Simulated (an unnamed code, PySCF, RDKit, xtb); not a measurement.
# Which structure has the formula Si3H6Cl+?, part 2 of 2

Task: start from the formula Si3H6Cl+ (charge +1), draw up candidate structures, narrow them down in stages, and characterise the one that lies lowest at 298.15 K.

xtb, the unnamed code and PySCF; isolated molecules.

### Step 10. c727c at MP2/def2-TZVPP

Input file input.yaml:

```yaml
crystal:
  periodic: [false, false, false]
  atoms:
    - {symbol: Cl, position_ang: [-0.018445, -2.453192, -0.477547]}
    - {symbol: Si, position_ang: [-0.782488, -0.388796, -1.056100]}
    - {symbol: Si, position_ang: [-1.045061, 0.202632, 1.215197]}
    - {symbol: Si, position_ang: [-0.248324, -1.959521, 1.732699]}
    - {symbol: H, position_ang: [0.355598, 0.161198, -1.830955]}
    - {symbol: H, position_ang: [-1.976894, -0.714173, -1.871979]}
    - {symbol: H, position_ang: [-2.466285, 0.403948, 1.601389]}
    - {symbol: H, position_ang: [-0.114811, 1.279877, 1.643919]}
    - {symbol: H, position_ang: [1.134982, -2.130643, 2.238026]}
    - {symbol: H, position_ang: [-1.199018, -3.001584, 2.189261]}
basis:
  gaussian: {orbitals: def2-TZVPP}
total_charge: 1
correlation: {method: mp2, frozen_orbitals: {Cl: 5, H: 0, Si: 5}}
```

Run with:

```bash
$ dft run input.yaml --threads 2 --pin off --max-ram 4350MiB --events-out events.jsonl --progress --plain --runs-dir runs
```

The log of the run:

```text
Warning: RAYON_NUM_THREADS=2 ignored (pool sized by the plan → 2); use --threads N
Functional definition: HF
  name "HF"
  exchange = exact_x
  correlation = 0
1441 factors; integrals over basis functions are off by at most 7.5e-4 eV
mean field evaluation 1: about -36178.4437 eV, gradient 1.9e1 eV
mean field evaluation 2: about -36178.7905 eV, gradient 1.9e1 eV
mean field evaluation 4: about -36180.6811 eV, gradient 2.6e0 eV
mean field evaluation 8: about -36180.7117 eV, gradient 1.1e-1 eV
mean field -36180.71180378 eV, -1329.6166346216 hartree, gradient 3.8e-6 eV, S^2 0.000000; 0 other end points of the search recorded, 0 dependent functions left out
20 core orbitals not correlated: weight in the atoms' cores, before any rotation towards them, 1.000 or more for the frozen orbitals, at most 0.000 for the correlated occupied ones
reference -36180.71180378 eV, -1329.6166346216 hartree; 12, 12 occupied and 220, 220 virtual orbitals, 1441 factors
second order -14.60077054 eV of doubles, -0.00000000 eV of singles
Total energy: -36195.31257432 eV, -1330.1532030423 hartree
```

It took 7.5 s on 2 threads of Intel Xeon Platinum 8375C at 2.90GHz (Ice Lake), shared host; peak memory 0.62 GiB.

### Step 11. c066c at CCSD(T)/def2-SVP

Input file input.yaml:

```yaml
crystal:
  periodic: [false, false, false]
  atoms:
    - {symbol: Cl, position_ang: [1.039363, -2.197814, 0.473406]}
    - {symbol: Si, position_ang: [-1.744868, -0.132127, -0.993538]}
    - {symbol: Si, position_ang: [-0.121423, -0.214407, 0.715451]}
    - {symbol: Si, position_ang: [-0.112498, -1.811316, 2.357675]}
    - {symbol: H, position_ang: [-0.982716, 0.012716, -2.261217]}
    - {symbol: H, position_ang: [-2.579409, 1.054052, -0.664185]}
    - {symbol: H, position_ang: [-2.481946, -1.418106, -0.883368]}
    - {symbol: H, position_ang: [0.967637, 0.785349, 0.874536]}
    - {symbol: H, position_ang: [0.873491, -1.775076, 3.460284]}
    - {symbol: H, position_ang: [-1.181198, -2.833183, 2.414161]}
basis:
  gaussian:
    orbitals: def2-SVP
correlation:
  method: ccsd_t
  frozen_orbitals: {Cl: 5, H: 0, Si: 5}
total_charge: 1
```

Run with:

```bash
$ dft run input.yaml --threads 2 --pin off --max-ram 4350MiB --events-out events.jsonl --progress --plain --runs-dir runs
```

The log of the run, shortened:

```text
Warning: RAYON_NUM_THREADS=2 ignored (pool sized by the plan → 2); use --threads N
Functional definition: HF
  name "HF"
[...]
969 factors; integrals over basis functions are off by at most 1.2e-3 eV
[...]
mean field -36167.37405711 eV, -1329.1264814723 hartree, gradient 8.3e-7 eV, S^2 0.000000; 0 other end points of the search recorded, 0 dependent functions left out
20 core orbitals not correlated: weight in the atoms' cores, before any rotation towards them, 1.000 or more for the frozen orbitals, at most 0.000 for the correlated occupied ones
reference -36167.37405711 eV, -1329.1264814723 hartree; 12, 12 occupied and 70, 70 virtual orbitals, 969 factors
second order -11.25564426 eV of doubles, -0.00000000 eV of singles
cycle   1  -12.57295511 eV  change    -1.3e0 eV  update   9.5e-2
[...]
cycle   9  -13.10746639 eV  change   -9.5e-6 eV  update   2.1e-5
perturbative correction -0.38217886 eV, -0.0140448142 hartree
Total energy: -36180.86370237 eV, -1329.6222167919 hartree
```

Wall time 5.1 s (2 threads of Intel Xeon Platinum 8375C at 2.90GHz (Ice Lake), shared host); peak memory 0.34 GiB.

### Step 12. The ranking

Energies in kcal/mol from c727c; G adds the thermal terms to the CCSD(T)/def2-SVP + MP2/def2-TZVPP - MP2/def2-SVP energy.

| label | SMILES | spin | r2SCAN-D4/def2-SVP, relaxed | HF/def2-SVP | MP2/def2-SVP | CCSD(T)/def2-SVP + MP2/def2-TZVPP - MP2/def2-SVP | G | share at equilibrium | T1 |
| --- | --- | --- | --- | --- | --- | --- | --- | --- | --- |
| c727c | [SiH2]1[SiH2][Cl+][SiH2]1 | singlet | 0.0 | 0.0 | 0.0 | 0.0 | 0.0 | 100.0 % | 0.012 |
| c066c | [SiH3][Si@H]1[SiH2][Cl+]1 | singlet | 10.4 | 12.3 | 11.5 | 10.7 | 9.1 | < 0.1 % | 0.013 |
| c906a | [SiH3][Si+]([SiH3])Cl | singlet | 13.5 | 11.7 | 13.9 | 13.4 | 10.1 | < 0.1 % | 0.016 |

Lowest found: c727c, `[SiH2]1[SiH2][Cl+][SiH2]1`, a singlet of point group C2v. Bond lengths: Cl1–Si2 2.276 Å, Si2–Si3 2.362 Å, Cl1–Si4 2.276 Å, Si3–Si4 2.362 Å, Si2–H5 1.483 Å, Si2–H6 1.483 Å, Si3–H7 1.486 Å, Si3–H8 1.486 Å, Si4–H9 1.483 Å, Si4–H10 1.483 Å. Some angles: Cl1–Si2–Si3 91.1°, Si2–Cl1–Si4 90.9°, Si2–Si3–Si4 86.8°, Cl1–Si4–Si3 91.1°, Cl1–Si2–H5 102.2°, Cl1–Si2–H6 102.2°, Si3–Si2–H5 119.7°, Si3–Si2–H6 119.6°, Si2–Si3–H7 113.0°, Si2–Si3–H8 112.9°.

```xyz
10

Cl   -0.0184   -2.4532   -0.4775
Si   -0.7825   -0.3888   -1.0561
Si   -1.0451    0.2026    1.2152
Si   -0.2483   -1.9595    1.7327
H     0.3556    0.1612   -1.8310
H    -1.9769   -0.7142   -1.8720
H    -2.4663    0.4039    1.6014
H    -0.1148    1.2799    1.6439
H     1.1350   -2.1306    2.2380
H    -1.1990   -3.0016    2.1893
```

### Step 13. Density, orbitals and dipole (PBE0/def2-TZVPD)

Input file input.yaml:

```yaml
basis:
  gaussian:
    orbitals: def2-TZVPD
crystal:
  periodic: [false, false, false]
  atoms:
    - {symbol: Cl, position_ang: [-0.018445, -2.453192, -0.477547]}
    - {symbol: Si, position_ang: [-0.782488, -0.388796, -1.056100]}
    - {symbol: Si, position_ang: [-1.045061, 0.202632, 1.215197]}
    - {symbol: Si, position_ang: [-0.248324, -1.959521, 1.732699]}
    - {symbol: H, position_ang: [0.355598, 0.161198, -1.830955]}
    - {symbol: H, position_ang: [-1.976894, -0.714173, -1.871979]}
    - {symbol: H, position_ang: [-2.466285, 0.403948, 1.601389]}
    - {symbol: H, position_ang: [-0.114811, 1.279877, 1.643919]}
    - {symbol: H, position_ang: [1.134982, -2.130643, 2.238026]}
    - {symbol: H, position_ang: [-1.199018, -3.001584, 2.189261]}
total_charge: 1
hamiltonian:
  xc: pbe0
output: {forces: true, orbitals: {seedname: orbitals}}
```

Run with:

```bash
$ dft run input.yaml --threads 2 --pin off --max-ram 4350MiB --events-out events.jsonl --progress --plain --runs-dir runs
```

The log of the run, shortened:

```text
Warning: RAYON_NUM_THREADS=2 ignored (pool sized by the plan → 2); use --threads N
Functional definition: PBE0
  name "PBE0"
[...]
1502 factors; their error is unknown
[...]
mean field -36233.71724828 eV, -1331.5645487785 hartree, gradient 4.3e-5 eV, S^2 0.000000; 0 other end points of the search recorded, 0 dependent functions left out
[...]
reference -36233.71729427 eV, -1331.5645504688 hartree; 32, 32 occupied and 197, 197 virtual orbitals, 1502 factors
Total energy: -36233.71729427 eV, -1331.5645504688 hartree
Atom 0 at    -0.018445    -2.453192    -0.477547 Å, force    -0.138125     0.356847     0.229149 eV/Å
Atom 1 at    -0.782488    -0.388796    -1.056100 Å, force     0.090153    -0.247440     0.099359 eV/Å
Atom 2 at    -1.045061     0.202632     1.215197 Å, force    -0.010410     0.028201     0.018736 eV/Å
Atom 3 at    -0.248324    -1.959521     1.732699 Å, force     0.018292    -0.034363    -0.279836 eV/Å
Atom 4 at     0.355598     0.161198    -1.830955 Å, force    -0.087987    -0.067532     0.053690 eV/Å
Atom 5 at    -1.976894    -0.714173    -1.871979 Å, force     0.108903     0.006983     0.056908 eV/Å
Atom 6 at    -2.466285     0.403948     1.601389 Å, force     0.133118    -0.010578    -0.032194 eV/Å
Atom 7 at    -0.114811     1.279877     1.643919 Å, force    -0.092819    -0.094909    -0.035890 eV/Å
Atom 8 at     1.134982    -2.130643     2.238026 Å, force    -0.109260    -0.005512    -0.057329 eV/Å
Atom 9 at    -1.199018    -3.001584     2.189261 Å, force     0.088135     0.068302    -0.052594 eV/Å
Dipole moment:    -0.087440     0.224927     0.143585 e Å
```

Run time: 10 s. Hardware: 2 threads of Intel Xeon Platinum 8375C at 2.90GHz (Ice Lake), shared host; peak memory 0.75 GiB.

### Step 14. Frequencies after a tight-binding relaxation (GFN2-xTB)

Input file start.xyz:

```xyz
10
c727c
Cl    -0.018445    -2.453192    -0.477547
Si    -0.782488    -0.388796    -1.056100
Si    -1.045061     0.202632     1.215197
Si    -0.248324    -1.959521     1.732699
H      0.355598     0.161198    -1.830955
H     -1.976894    -0.714173    -1.871979
H     -2.466285     0.403948     1.601389
H     -0.114811     1.279877     1.643919
H      1.134982    -2.130643     2.238026
H     -1.199018    -3.001584     2.189261
```

Run with:

```bash
$ xtb start.xyz --gfn 2 --ohess tight --chrg 1
```

The log of the run, shortened:

```text
* xtb version 6.7.1
[...]
          :  # basis functions                  46          :
[...]
          :  # electrons                        24          :
[...]
          :  Hamiltonian                  GFN2-xTB          :
[...]
          :  net charge                          1          :
          :  unpaired electrons                  0          :
[...]
   *** convergence criteria satisfied after 15 iterations ***
[...]
   *** GEOMETRY OPTIMIZATION CONVERGED AFTER 8 ITERATIONS ***
[...]
   *** convergence criteria satisfied after 3 iterations ***
[...]
         ::                     SUMMARY                     ::
         :::::::::::::::::::::::::::::::::::::::::::::::::::::
         :: total energy             -12.403205186802 Eh    ::
         :: gradient norm              0.000041703815 Eh/a0 ::
         :: HOMO-LUMO gap              3.334300440852 eV    ::
         ::.................................................::
         :: SCC energy               -12.469511681424 Eh    ::
         :: -> isotropic ES            0.120042572675 Eh    ::
         :: -> anisotropic ES         -0.016921465794 Eh    ::
         :: -> anisotropic XC         -0.007441291650 Eh    ::
         :: -> dispersion             -0.006914444264 Eh    ::
         :: repulsion energy           0.066306494622 Eh    ::
         :: add. restraining           0.000000000000 Eh    ::
         :: total charge               1.000000000000 e     ::
         :::::::::::::::::::::::::::::::::::::::::::::::::::::
[...]
        12        2.0000           -0.5465310             -14.8719 (HOMO)
        13                         -0.4239978             -11.5376 (LUMO)
[...]
molecular dipole:
                 x           y           z       tot (Debye)
 q only:       -1.498      -0.860       1.505
   full:       -1.312      -1.340       1.199       5.658
molecular quadrupole (traceless):
[...]
          | TOTAL ENERGY              -12.403205186824 Eh   |
          | TOTAL ENTHALPY            -12.344523857995 Eh   |
          | TOTAL FREE ENERGY         -12.386238134132 Eh   |
          | GRADIENT NORM               0.000041433310 Eh/α |
[...]
```

### Step 15. Electronic excitations (TD-CAM-B3LYP/def2-SVPD)

An in-house driver calls PySCF's response routines at TD-CAM-B3LYP/def2-SVPD; it has no typed input.

The log of the run:

```text
coarse grid: 10216 points
cycle   1  E = -1331.4397896810  dE =  2.579e-01  |g| = 3.494e-01  |ddm| = 3.330e+00
cycle   2  E = -1331.4695817771  dE = -2.979e-02  |g| = 2.502e-01  |ddm| = 9.342e-01
cycle   3  E = -1331.4905462422  dE = -2.096e-02  |g| = 3.121e-02  |ddm| = 4.552e-01
cycle   4  E = -1331.4908527585  dE = -3.065e-04  |g| = 1.051e-02  |ddm| = 8.054e-02
cycle   5  E = -1331.4908868793  dE = -3.412e-05  |g| = 2.883e-03  |ddm| = 2.420e-02
cycle   6  E = -1331.4908897694  dE = -2.890e-06  |g| = 4.526e-04  |ddm| = 6.669e-03
final grid: 79760 points
cycle   7  E = -1331.6466268823  dE = -3.342e-06  |g| = 1.177e-03  |ddm| = 1.748e-02
cycle   8  E = -1331.6466270022  dE = -1.198e-07  |g| = 9.577e-04  |ddm| = 3.583e-03
cycle   9  E = -1331.6466272428  dE = -2.407e-07  |g| = 5.054e-05  |ddm| = 1.616e-03
cycle  10  E = -1331.6466272439  dE = -1.051e-09  |g| = 1.981e-05  |ddm| = 1.489e-04
cycle  11  E = -1331.6466272441  dE = -1.569e-10  |g| = 5.079e-06  |ddm| = 4.656e-05
converged SCF energy = -1331.6466272441

Static polarisability (au): isotropic 88.484, principal 72.962 92.708 99.781

Singlet excitations
state   eV       nm        f      main configurations
  1   5.4542    227.3   0.05853   H->L 0.93
  2   6.0774    204.0   0.03794   H->L+1 0.73, H-1->L 0.22
  3   6.5516    189.2   0.00000   H->L+2 0.97
  4   6.5728    188.6   0.00689   H-1->L 0.74, H->L+1 0.23
  5   6.5926    188.1   0.00049   H-2->L 0.90
  6   6.7861    182.7   0.02404   H-1->L+1 0.92
  7   6.9528    178.3   0.00000   H-2->L+1 0.71, H-4->L 0.20
  8   7.4733    165.9   0.01859   H-1->L+2 0.53, H-3->L 0.42

Triplet excitations (Tamm-Dancoff, eV): 4.7732 5.3113 5.8875
```

The roots found:

| excited state | energy (eV) | strength |
| --- | --- | --- |
| 1 | 5.454 | 0.0585 |
| 2 | 6.077 | 0.0379 |
| 3 | 6.552 | 0.0000 |
| 4 | 6.573 | 0.0069 |
| 5 | 6.593 | 0.0005 |
| 6 | 6.786 | 0.0240 |
| 7 | 6.953 | 0.0000 |
| 8 | 7.473 | 0.0186 |

### Step 16. NMR shieldings (GIAO PBE0/pcSseg-1)

An in-house driver calls PySCF's response routines at GIAO PBE0/pcSseg-1; it has no typed input.

The log of the run:

```text
coarse grid: 10216 points
cycle   1  E = -1331.4087451004  dE =  2.820e-01  |g| = 3.113e-01  |ddm| = 2.836e+00
cycle   2  E = -1331.4128283362  dE = -4.083e-03  |g| = 3.078e-01  |ddm| = 8.080e-01
cycle   3  E = -1331.4408931333  dE = -2.806e-02  |g| = 2.961e-02  |ddm| = 3.965e-01
cycle   4  E = -1331.4410731556  dE = -1.800e-04  |g| = 1.110e-02  |ddm| = 4.923e-02
cycle   5  E = -1331.4411011888  dE = -2.803e-05  |g| = 2.692e-03  |ddm| = 1.671e-02
cycle   6  E = -1331.4411032199  dE = -2.031e-06  |g| = 4.367e-04  |ddm| = 3.570e-03
final grid: 79760 points
cycle   7  E = -1331.4610578461  dE = -1.298e-05  |g| = 2.677e-03  |ddm| = 1.016e-02
cycle   8  E = -1331.4610580244  dE = -1.782e-07  |g| = 1.360e-03  |ddm| = 2.461e-03
cycle   9  E = -1331.4610582504  dE = -2.260e-07  |g| = 3.381e-04  |ddm| = 1.628e-03
cycle  10  E = -1331.4610582826  dE = -3.217e-08  |g| = 4.107e-05  |ddm| = 4.380e-04
cycle  11  E = -1331.4610582829  dE = -3.283e-10  |g| = 1.253e-05  |ddm| = 6.285e-05
converged SCF energy = -1331.4610582829

GIAO shielding tensors (ppm)
atom      isotropic    diamagn.    paramagn.     s11        s22        s33       span
  0 Cl     909.588    1149.632    -240.044    767.059    965.583    996.123    229.064
  1 Si     273.916     878.320    -604.404    135.881    268.197    417.669    281.788
  2 Si     424.881     879.989    -455.107    382.505    427.615    464.525     82.020
  3 Si     273.760     877.641    -603.881    135.574    268.035    417.671    282.098
  4 H       24.583      27.651      -3.068     21.102     23.209     29.437      8.335
  5 H       24.582      27.073      -2.491     21.103     23.211     29.432      8.329
  6 H       26.112      27.320      -1.208     23.171     23.661     31.504      8.333
  7 H       26.109      27.733      -1.623     23.172     23.662     31.494      8.322
  8 H       24.582      26.695      -2.114     21.101     23.209     29.435      8.334
  9 H       24.581      26.118      -1.537     21.102     23.210     29.430      8.328
```

Isotropic shieldings, averaged over atoms that the bond graph makes equivalent (absolute, not shifts):

| atoms | shielding (ppm) |
| --- | --- |
| Cl1 | 909.6 |
| Si2, Si4 | 273.8 |
| Si3 | 424.9 |
| H5, H6, H9, H10 | 24.58 |
| H7, H8 | 26.11 |

### Step 17. One electron fewer at the same geometry (PBE0/def2-TZVPD)

Edit input.yaml of step 13 so:

```diff
@@ -16,5 +16,7 @@
     - {symbol: H, position_ang: [-1.199018, -3.001584, 2.189261]}
-total_charge: 1
+total_charge: 2
+magnetization:
+  spin_polarized: true
+  initial_magnetization: 1
 hamiltonian:
   xc: pbe0
-output: {forces: true, orbitals: {seedname: orbitals}}
```

Run with:

```bash
$ dft run input.yaml --threads 2 --pin off --max-ram 4350MiB --events-out events.jsonl --progress --plain --runs-dir runs
```

The log of the run:

```text
Warning: RAYON_NUM_THREADS=2 ignored (pool sized by the plan → 2); use --threads N
Functional definition: PBE0
  name "PBE0"
  parameter a = 0.25
  parameter kappa = 0.804
  parameter beta = 0.06672455060314922
  exchange = (1 - a)*pbe_x(kappa = kappa, mu = beta*pi^2/3) + a*exact_x
  correlation = pbe_c(beta = beta)
1502 factors; their error is unknown
mean field evaluation 1: about -36215.6299 eV, gradient 2.4e1 eV
mean field evaluation 2: about -36205.7285 eV, gradient 4.2e1 eV
mean field evaluation 4: about -36218.6000 eV, gradient 3.8e0 eV
mean field evaluation 8: about -36218.7068 eV, gradient 1.3e-1 eV
mean field evaluation 16: about -36218.7444 eV, gradient 3.1e-4 eV
mean field -36218.74443433 eV, -1331.0143080151 hartree, gradient 1.8e-5 eV, S^2 0.759105; 4 other end points of the search recorded, 0 dependent functions left out
reference -36218.74447626 eV, -1331.0143095559 hartree; 32, 31 occupied and 197, 198 virtual orbitals, 1502 factors
Total energy: -36218.74447626 eV, -1331.0143095559 hartree
```

Run time: 25 s. Hardware: 2 threads of Intel Xeon Platinum 8375C at 2.90GHz (Ice Lake), shared host; peak memory 0.93 GiB.

Difference from the parent: 14.97 eV.

### Step 18. One electron more at the same geometry (PBE0/def2-TZVPD)

Edit input.yaml of step 17 so:

```diff
@@ -16,3 +16,2 @@
     - {symbol: H, position_ang: [-1.199018, -3.001584, 2.189261]}
-total_charge: 2
 magnetization:
@@ -22 +21,3 @@
   xc: pbe0
+scf:
+  lower_state_search: "off"
```

Run with:

```bash
$ dft run input.yaml --threads 2 --pin off --max-ram 4350MiB --events-out events.jsonl --progress --plain --runs-dir runs
```

The log of the run, shortened:

```text
Warning: RAYON_NUM_THREADS=2 ignored (pool sized by the plan → 2); use --threads N
Functional definition: PBE0
  name "PBE0"
[...]
1502 factors; their error is unknown
[...]
mean field -36238.82894103 eV, -1331.7524000225 hartree, gradient 4.4e-6 eV, S^2 0.758749; 0 other end points of the search recorded, 0 dependent functions left out
reference -36238.82899502 eV, -1331.7524020063 hartree; 33, 32 occupied and 196, 197 virtual orbitals, 1502 factors
Total energy: -36238.82899502 eV, -1331.7524020063 hartree
Checks for a lower state left out: stability, starts, cluster_reference, orbital_swaps, neighbouring_geometries, increment
```

Run time: 11 s. Hardware: 2 threads of Intel Xeon Platinum 8375C at 2.90GHz (Ice Lake), shared host; peak memory 0.83 GiB.

Parent less the species with the added electron: 5.11 eV.

### Step 19. The triplet at the same geometry (PBE0/def2-TZVPD)

Edit input.yaml of step 18 so:

```diff
@@ -16,8 +16,7 @@
     - {symbol: H, position_ang: [-1.199018, -3.001584, 2.189261]}
+total_charge: 1
 magnetization:
   spin_polarized: true
-  initial_magnetization: 1
+  initial_magnetization: 2
 hamiltonian:
-  xc: pbe0
-scf:
-  lower_state_search: "off"
+  xc: {name: PBE0}
```

Run with:

```bash
$ dft run input.yaml --threads 2 --pin off --max-ram 4350MiB --events-out events.jsonl --progress --plain --runs-dir runs
```

The log of the run:

```text
Warning: RAYON_NUM_THREADS=2 ignored (pool sized by the plan → 2); use --threads N
Functional definition: PBE0
  name "PBE0"
  parameter a = 0.25
  parameter kappa = 0.804
  parameter beta = 0.06672455060314922
  exchange = (1 - a)*pbe_x(kappa = kappa, mu = beta*pi^2/3) + a*exact_x
  correlation = pbe_c(beta = beta)
1502 factors; their error is unknown
mean field evaluation 1: about -36227.6077 eV, gradient 1.6e1 eV
mean field evaluation 2: about -36227.6293 eV, gradient 1.8e1 eV
mean field evaluation 4: about -36229.1663 eV, gradient 1.2e0 eV
mean field evaluation 8: about -36229.2142 eV, gradient 1.2e-1 eV
mean field evaluation 16: about -36229.2144 eV, gradient 1.3e-4 eV
mean field evaluation 32: about -36229.1316 eV, gradient 6.5e-1 eV
mean field -36229.21444098 eV, -1331.3990736624 hartree, gradient 2.0e-5 eV, S^2 2.007772; 6 other end points of the search recorded, 0 dependent functions left out
reference -36229.21449282 eV, -1331.3990755676 hartree; 33, 31 occupied and 196, 198 virtual orbitals, 1502 factors
Total energy: -36229.21449282 eV, -1331.3990755676 hartree
```

It took 38 s on 2 threads of Intel Xeon Platinum 8375C at 2.90GHz (Ice Lake), shared host; peak memory 1.3 GiB.

It lies 4.50 eV above the singlet.

### Step 20. Summary of results

This closing draws on all 2 parts.

| quantity | value |
| --- | --- |
| lowest structure found | [SiH2]1[SiH2][Cl+][SiH2]1, singlet, C2v |
| next finalist | [SiH3][Si@H]1[SiH2][Cl+]1, singlet, 9.1 kcal/mol higher in G |
| share at equilibrium, among the finalists | 100.0 % |
| funnel | 16 starts, 15 minima at GFN2-xTB, 11 screening runs, 6 relaxed, 3 ranked |
| harmonic wavenumbers, lowest and highest (r2SCAN-D4/def2-SVP) | 25 and 2305 cm⁻¹ |
| rotational constants, same geometry | 0.09373, 0.08626, 0.0473 cm⁻¹ |
| HOMO energy (PBE0/def2-TZVPD) | -13.10 eV |
| LUMO energy (PBE0/def2-TZVPD) | -6.67 eV |
| HOMO–LUMO gap (PBE0/def2-TZVPD) | 6.43 eV |
| lowest excitation (TD-CAM-B3LYP/def2-SVPD) | 5.45 eV (f = 0.059) |
| lowest triplet excitation, same level, Tamm-Dancoff | 4.77 eV |
| vertical ionisation energy | 14.97 eV |
| vertical recombination energy (electron added) | 5.11 eV |
| vertical triplet less singlet | +4.50 eV |

In words: The lowest structure found is `[SiH2]1[SiH2][Cl+][SiH2]1`. The margin of 9.1 kcal/mol over the next finalist is beyond the usual error of the last level; it says nothing of structures that weren't ranked. r2SCAN-D4/def2-SVP, relaxed, HF/def2-SVP and MP2/def2-SVP already put its bonding pattern lowest among the structures in one piece. 2 minima inside the window were never screened. The search is not exhaustive (a finite list of starts, one conformer a finalist), so a lower isomer can't be ruled out. Patterns outside the rules of the enumeration were met only by chance.
